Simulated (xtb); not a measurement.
**GFN2-xTB run of CH8B2GeO (SMILES B[BH][GeH2][O]C)**

What is the energy change on altering one bond length of CH8B2GeO at GFN2-xTB? 

The results are computed with xtb 6.7.1.

15 further runs of the same task are left out: 15 set aside as unsound or not needed.

## (1) The system as given

CH8B2GeO: 13 atoms, total charge 0, spin state singlet. As SMILES, `B[BH][GeH2][O]C`. The shape comes from GFN2-xTB, which is rough for such elements, and wasn't checked as a minimum. This is one conformer, not always the lowest.

Bond lengths: B1–B2 1.601 Å, B2–Ge3 2.038 Å, Ge3–O4 1.793 Å, O4–C5 1.391 Å, B1–H6 1.178 Å, B1–H7 1.177 Å, B2–H8 1.170 Å, Ge3–H9 1.532 Å, Ge3–H10 1.510 Å, C5–H11 1.107 Å, C5–H12 1.094 Å, C5–H13 1.093 Å. Some angles: B1–B2–Ge3 118.5°, B2–Ge3–O4 107.7°, Ge3–O4–C5 122.7°, B1–B2–H8 126.8°, Ge3–B2–H8 114.7°, B2–B1–H6 122.6°, B2–B1–H7 123.0°, B2–Ge3–H9 115.7°, B2–Ge3–H10 124.3°, O4–Ge3–H9 106.0°.

## (2) Energy and gradient at GFN2-xTB

Contents of input.xyz:

```xyz
13
start
B     -1.31734000    -0.70742000     1.06386000
B     -0.49998000     0.60036000     1.49371000
Ge     0.92821000     1.31399000     0.22760000
O      1.32843000     0.00931000    -0.93530000
C      0.36870000    -0.85181000    -1.45800000
H     -1.01076000    -1.78971000     1.41219000
H     -2.34759000    -0.66091000     0.49599000
H     -0.64583000     1.22837000     2.47025000
H      0.52184000     2.52506000    -0.61873000
H      2.34935000     1.62385000     0.63410000
H     -0.39379000    -1.10501000    -0.69622000
H     -0.14676000    -0.41309000    -2.31788000
H      0.86551000    -1.77300000    -1.77155000
```

On the command line:

```
$ xtb input.xyz --grad > run.log
```

The program printed, shortened:

```text
* xtb version 6.7.1
[...]
          :  # basis functions                  34          :
[...]
          :  # electrons                        28          :
[...]
          :  Hamiltonian                  GFN2-xTB          :
[...]
          :  net charge                          0          :
          :  unpaired electrons                  0          :
[...]
   *** convergence criteria satisfied after 16 iterations ***
[...]
         ::                     SUMMARY                     ::
         :::::::::::::::::::::::::::::::::::::::::::::::::::::
         :: total energy             -14.643891806678 Eh    ::
         :: gradient norm              0.000625379571 Eh/a0 ::
         :: HOMO-LUMO gap              2.853641196525 eV    ::
         ::.................................................::
         :: SCC energy               -14.764049155558 Eh    ::
         :: -> isotropic ES            0.047355771103 Eh    ::
         :: -> anisotropic ES          0.002545549194 Eh    ::
         :: -> anisotropic XC         -0.000532710293 Eh    ::
         :: -> dispersion             -0.007307654290 Eh    ::
         :: repulsion energy           0.120157348880 Eh    ::
         :: add. restraining           0.000000000000 Eh    ::
         :: total charge               0.000000000000 e     ::
         :::::::::::::::::::::::::::::::::::::::::::::::::::::
[...]
        14        2.0000           -0.3861640             -10.5081 (HOMO)
        15                         -0.2812947              -7.6544 (LUMO)
[...]
     #   Z          covCN         q      C6AA      α(0)
     1   5 B        2.847     0.143    19.079     7.294
     2   5 B        2.858     0.166    18.737     7.227
     3  32 Ge       3.652     0.177   168.427    23.313
     4   8 O        1.629    -0.367    20.243     6.073
     5   6 C        3.682     0.056    19.845     6.379
     6   1 H        0.936    -0.077     4.804     3.427
     7   1 H        0.936    -0.080     4.918     3.467
     8   1 H        0.939    -0.072     4.675     3.380
     9   1 H        0.929    -0.037     3.776     3.039
    10   1 H        0.936    -0.014     3.304     2.842
    11   1 H        0.922     0.035     2.512     2.478
    12   1 H        0.924     0.027     2.626     2.534
    13   1 H        0.924     0.042     2.422     2.434
[...]
     #   Z sym  total        # sym  WBO       # sym  WBO       # sym  WBO
 ---------------------------------------------------------------------------
     1   5 B    3.264 --     2 B    1.161     7 H    0.937     6 H    0.935
     2   5 B    3.155 --     1 B    1.161     8 H    0.956     3 Ge   0.725
     3  32 Ge   3.499 --     4 O    1.056    10 H    0.831     9 H    0.822
                             2 B    0.725
     4   8 O    2.247 --     3 Ge   1.056     5 C    1.018
     5   6 C    3.962 --     4 O    1.018    12 H    0.980    13 H    0.977
                            11 H    0.925
     6   1 H    0.994 --     1 B    0.935
     7   1 H    0.994 --     1 B    0.937
     8   1 H    0.995 --     2 B    0.956
     9   1 H    0.999 --     3 Ge   0.822
    10   1 H    1.000 --     3 Ge   0.831
    11   1 H    0.999 --     5 C    0.925
[...]
molecular dipole:
                 x           y           z       tot (Debye)
 q only:       -0.557       0.080       0.432
   full:       -0.767      -0.199       0.324       2.176
molecular quadrupole (traceless):
[...]
          | TOTAL ENERGY              -14.643891806678 Eh   |
          | GRADIENT NORM               0.000625379571 Eh/α |
          | HOMO-LUMO GAP               2.853641196525 eV   |
           -------------------------------------------------
[...]
```

Standard error:

```text
normal termination of xtb
```

It took 0.038 s on 1 thread of Intel Xeon Platinum 8375C at 2.90GHz (Ice Lake), shared host.

## (3) The distorted shape at the same level

Contents of xtb.inp:

```
$chrg 0
$spin 0
$end
```

Contents of mol.xyz:

```xyz
13

B     -1.02945    -0.44911     1.22066
B     -0.21209     0.85867     1.65050
Ge     1.21610     1.57230     0.38440
O      1.61632     0.26762    -0.77850
C      0.36870    -0.85181    -1.45800
H     -0.72287    -1.53140     1.56898
H     -2.05970    -0.40260     0.65278
H     -0.35794     1.48668     2.62704
H      0.80973     2.78337    -0.46194
H      2.63724     1.88216     0.79090
H     -0.39379    -1.10501    -0.69622
H     -0.14676    -0.41309    -2.31788
H      0.86551    -1.77300    -1.77155
```

On the command line:

```
$ xtb mol.xyz -I xtb.inp --json --grad --parallel 1 > xtb.out
```

The program printed, shortened:

```text
* xtb version 6.7.1
[...]
          :  # basis functions                  34          :
[...]
          :  # electrons                        28          :
[...]
          :  Hamiltonian                  GFN2-xTB          :
[...]
          :  net charge                          0          :
          :  unpaired electrons                  0          :
[...]
   *** convergence criteria satisfied after 16 iterations ***
[...]
         ::                     SUMMARY                     ::
         :::::::::::::::::::::::::::::::::::::::::::::::::::::
         :: total energy             -14.586266258110 Eh    ::
         :: gradient norm              0.111314184440 Eh/a0 ::
         :: HOMO-LUMO gap              2.826634380630 eV    ::
         ::.................................................::
         :: SCC energy               -14.698215929461 Eh    ::
         :: -> isotropic ES            0.052493498527 Eh    ::
         :: -> anisotropic ES          0.004546456604 Eh    ::
         :: -> anisotropic XC          0.001676969353 Eh    ::
         :: -> dispersion             -0.007285921535 Eh    ::
         :: repulsion energy           0.111949671351 Eh    ::
         :: add. restraining           0.000000000000 Eh    ::
         :: total charge              -0.000000000000 e     ::
         :::::::::::::::::::::::::::::::::::::::::::::::::::::
[...]
        14        2.0000           -0.3794195             -10.3245 (HOMO)
        15                         -0.2755426              -7.4979 (LUMO)
[...]
molecular dipole:
                 x           y           z       tot (Debye)
 q only:       -0.814      -0.305       0.173
   full:       -1.016      -0.387       0.294       2.862
molecular quadrupole (traceless):
[...]
          | TOTAL ENERGY              -14.586266258110 Eh   |
          | GRADIENT NORM               0.111314184440 Eh/α |
          | HOMO-LUMO GAP               2.826634380630 eV   |
           -------------------------------------------------
[...]
```

Standard error:

```text
normal termination of xtb
```

It took 0.038 s on 1 thread of Intel Xeon Platinum 8375C at 2.90GHz (Ice Lake), shared host.

## (4) Results

Level: GFN2-xTB.

| quantity | value |
| --- | --- |
| first shape: total energy | -14.64389 Eh |
| first shape: dipole moment | 2.18 D |
| first shape: HOMO energy | -10.51 eV |
| first shape: LUMO energy | -7.65 eV |
| first shape: HOMO–LUMO gap | 2.85 eV |
| first shape: dispersion energy | -19.19 kJ/mol |
| first shape: largest force on an atom | 0.019 eV/Å |
| first shape: mean polarisability (D4 model) | 73.9 bohr³ |
| distorted shape: total energy | -14.58627 Eh |
| distorted shape: dipole moment | 2.86 D |
| distorted shape: HOMO energy | -10.32 eV |
| distorted shape: LUMO energy | -7.50 eV |
| distorted shape: HOMO–LUMO gap | 2.83 eV |
| distorted shape: dispersion energy | -19.13 kJ/mol |
| distorted shape: largest force on an atom | 4.642 eV/Å |
| distorted shape: mean polarisability (D4 model) | 75.6 bohr³ |
| energy change with the O4–C5 bond stretched from 1.391 to 1.809 Å | 1.568 eV |

With the O4–C5 bond stretched from 1.391 to 1.809 Å the energy rises by 1.57 eV (151 kJ/mol).
